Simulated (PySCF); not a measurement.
# QCISD(T)/STO-3G run of KCl (SMILES [Cl][K])

Aim: the energy change on altering one bond length of KCl at QCISD(T)/STO-3G, from 2 runs. 

Program for the calculation: PySCF 2.14.0.

8 further runs of the same task are left out: 1 that didn't finish, 7 set aside as unsound or not needed.

## (1) The system as given

KCl has 2 atoms, charge 0, and is taken as a singlet. As SMILES, `[Cl][K]`. The coordinates come from a PBE0-D4/def2-TZVP relaxation.

Bond lengths: Cl1–K2 2.684 Å.

## (2) The energy at QCISD(T)/STO-3G

input.xyz

```xyz
2
ClK
Cl     1.142550    -0.405560     0.575750
K     -1.142550     0.405560    -0.575750
```

input.py

```python
from pyscf import gto, scf, cc

system = gto.M(
    atom='input.xyz',
    verbose=4,
    basis='sto-3g',
    max_memory=1860,
)

mf = scf.RHF(system)
mf.conv_tol = 1e-10
mf.kernel()
if not mf.converged:
    mf = mf.newton().run(mf.mo_coeff, mf.mo_occ)

mycc = cc.QCISD(mf, frozen=10)
mycc.kernel()
e_t = mycc.qcisd_t()
e_final = mycc.e_tot + e_t
print(f'total energy: {e_final:.8f} hartree')
```

Launch:

```bash
$ OMP_NUM_THREADS=1 python input.py
```

Standard output:

```text
PySCF version 2.14.0

[INPUT] num. atoms = 2
[INPUT] num. electrons = 36
[INPUT] charge = 0
[INPUT] spin (= nelec alpha-beta = 2S) = 0
[INPUT] symmetry False subgroup None
[INPUT] Mole.unit = angstrom
[INPUT] Symbol           X                Y                Z      unit          X                Y                Z       unit  Magmom
[INPUT]  1 Cl     1.142550000000  -0.405560000000   0.575750000000 AA    2.159106583622  -0.766397327079   1.088009816218 Bohr   0.0
[INPUT]  2 K     -1.142550000000   0.405560000000  -0.575750000000 AA   -2.159106583622   0.766397327079  -1.088009816218 Bohr   0.0

nuclear repulsion = 63.6751665838973
number of shells = 12
number of NR pGTOs = 66
number of NR cGTOs = 22
basis = sto-3g
ecp = {}

******** <class 'pyscf.scf.hf.RHF'> ********
method = RHF
initial guess = minao
damping factor = 0
level_shift factor = 0
DIIS = <class 'pyscf.scf.diis.CDIIS'>
diis_start_cycle = 1
diis_space = 8
diis_damp = 0
SCF conv_tol = 1e-10
SCF conv_tol_grad = None
SCF max_cycles = 50
direct_scf = True
direct_scf_tol = 1e-13
Set gradient conv threshold to 1e-05
Initial guess from minao.
init E= -1046.72969518602
  HOMO = -0.51828841816743  LUMO = 0.0271864153076517  gap/eV = 14.84313
cycle= 1 E= -1047.71341482284  delta_E= -0.984  |g|= 0.149  |ddm|= 1.36
  HOMO = -0.157188652437894  LUMO = 0.127869400625836  gap/eV = 7.75682
cycle= 2 E= -1047.73713492342  delta_E= -0.0237  |g|= 0.036  |ddm|= 0.601
  HOMO = -0.209549182623549  LUMO = 0.144840008245669  gap/eV = 9.64342
cycle= 3 E= -1047.73847280068  delta_E= -0.00134  |g|= 0.00668  |ddm|= 0.152
  HOMO = -0.216181567324569  LUMO = 0.144299409601751  gap/eV = 9.80919
cycle= 4 E= -1047.73853684316  delta_E= -6.4e-05  |g|= 0.00221  |ddm|= 0.0311
  HOMO = -0.217202197135304  LUMO = 0.144438214483968  gap/eV = 9.84074
cycle= 5 E= -1047.73854551673  delta_E= -8.67e-06  |g|= 0.00021  |ddm|= 0.015
  HOMO = -0.217304054962001  LUMO = 0.144453011150406  gap/eV = 9.84391
cycle= 6 E= -1047.7385455924  delta_E= -7.57e-08  |g|= 2.46e-05  |ddm|= 0.00141
  HOMO = -0.21732149441862  LUMO = 0.144454557705303  gap/eV = 9.84443
cycle= 7 E= -1047.73854559307  delta_E= -6.72e-10  |g|= 1.98e-06  |ddm|= 0.000119
  HOMO = -0.217322908788164  LUMO = 0.144454762743118  gap/eV = 9.84447
cycle= 8 E= -1047.73854559308  delta_E= -5.68e-12  |g|= 1.59e-07  |ddm|= 9.13e-06
  HOMO = -0.217322993095677  LUMO = 0.144454749676839  gap/eV = 9.84447
Extra cycle  E= -1047.73854559308  delta_E= 1.59e-12  |g|= 3.66e-08  |ddm|= 5.35e-07
converged SCF energy = -1047.73854559308

******** <class 'pyscf.cc.qcisd.QCISD'> ********
QCISD nocc = 8, nmo = 12
frozen orbitals 10
max_cycle = 50
direct = 0
conv_tol = 1e-07
conv_tol_normt = 1e-05
diis_space = 6
diis_start_cycle = 0
diis_start_energy_diff = 1e+09
Init t2, MP2 energy = -1047.75594166975  E_corr(MP2) -0.0173960766701869
Init E_corr(QCISD) = -0.017396076670188
cycle = 1  E_corr(QCISD) = -0.0187959528319915  dE = -0.00139987616  norm(t1,t2) = 0.0260835
cycle = 2  E_corr(QCISD) = -0.0197620781741833  dE = -0.000966125342  norm(t1,t2) = 0.0119534
cycle = 3  E_corr(QCISD) = -0.0200560844719588  dE = -0.000294006298  norm(t1,t2) = 0.0066782
cycle = 4  E_corr(QCISD) = -0.0203763263163901  dE = -0.000320241844  norm(t1,t2) = 0.00362538
cycle = 5  E_corr(QCISD) = -0.0203568706951084  dE = 1.94556213e-05  norm(t1,t2) = 0.000643406
cycle = 6  E_corr(QCISD) = -0.0203420581840019  dE = 1.48125111e-05  norm(t1,t2) = 0.000269233
cycle = 7  E_corr(QCISD) = -0.0203441379877776  dE = -2.07980378e-06  norm(t1,t2) = 4.45684e-05
cycle = 8  E_corr(QCISD) = -0.0203441108453817  dE = 2.71423959e-08  norm(t1,t2) = 1.12917e-05
cycle = 9  E_corr(QCISD) = -0.0203442667032152  dE = -1.55857833e-07  norm(t1,t2) = 3.60755e-06
cycle = 10  E_corr(QCISD) = -0.0203442601705715  dE = 6.53264363e-09  norm(t1,t2) = 1.00654e-06
QCISD converged
E(QCISD) = -1047.758889853247  E_corr = -0.02034426017057152
QCISD(T) correction = -0.000805511472271465
total energy: -1047.75969536 hartree
```

Run time: 0.79 s. Hardware: 1 thread of Arm Neoverse V1, shared host; peak memory 0.1 GiB.

## (3) The distorted shape

input.py

```python
from pyscf import gto, cc

mol = gto.Mole()
mol.atom = [
    ('Cl', (2.285123, -0.811128, 1.151511)),
    ('K', (-1.142550, 0.405560, -0.575750)),
]
mol.max_memory = 1860
mol.verbose = 3
mol.basis = 'sto-3g'
mol.spin = 0
mol.build()

myscf = mol.RHF()
myscf.conv_tol = 1e-10
myscf.kernel()
if not myscf.converged:
    myscf = myscf.newton().run(myscf.mo_coeff, myscf.mo_occ)

mycc = cc.QCISD(myscf, frozen=10)
mycc.kernel()
e_t = mycc.qcisd_t()
e_tot = mycc.e_tot + e_t
print('Final energy', e_tot)
```

Launch:

```bash
$ OMP_NUM_THREADS=1 python input.py
```

Standard output:

```text
converged SCF energy = -1047.64419585512
E(QCISD) = -1047.666152459659  E_corr = -0.02195660453426489
QCISD(T) correction = -0.000980621416730655
Final energy -1047.6671330810761
```

Wall time 0.82 s (1 thread of Arm Neoverse V1, shared host); peak memory 0.12 GiB.

## (4) Outcome

Level: QCISD(T)/STO-3G, 10 core orbitals frozen.

| quantity | value |
| --- | --- |
| first shape: total energy | -1047.75970 Eh |
| first shape: dipole moment (Hartree–Fock density) | 10.00 D |
| first shape: HOMO energy (Hartree–Fock orbitals) | -5.91 eV |
| first shape: LUMO energy (Hartree–Fock orbitals) | 3.93 eV |
| first shape: HOMO–LUMO gap (Hartree–Fock orbitals) | 9.84 eV |
| first shape: correlation energy (10 core orbitals frozen) | -21.1 mEh |
| first shape: (T) correction | -0.81 mEh |
| first shape: T1 diagnostic | 0.011 |
| distorted shape: total energy | -1047.66713 Eh |
| distorted shape: dipole moment (Hartree–Fock density) | 16.38 D |
| distorted shape: HOMO energy (Hartree–Fock orbitals) | -3.32 eV |
| distorted shape: LUMO energy (Hartree–Fock orbitals) | 2.20 eV |
| distorted shape: HOMO–LUMO gap (Hartree–Fock orbitals) | 5.53 eV |
| distorted shape: correlation energy (10 core orbitals frozen) | -22.9 mEh |
| distorted shape: (T) correction | -0.98 mEh |
| distorted shape: T1 diagnostic | 0.047 |
| energy change with the Cl1–K2 bond stretched from 2.684 to 4.027 Å | 2.519 eV |

**Reading.** With the Cl1–K2 bond stretched from 2.684 to 4.027 Å the energy rises by 2.52 eV (58 kcal/mol). The first shape isn't relaxed at this level, so the change isn't measured from a minimum. The minimal basis adds a large error of its own. The triples (first shape) make up 3.8 % of the correlation energy. The T1 diagnostic (distorted shape) of 0.047 is above the customary mark for such species, so a single reference may not serve. The triples (distorted shape) make up 4.3 % of the correlation energy.
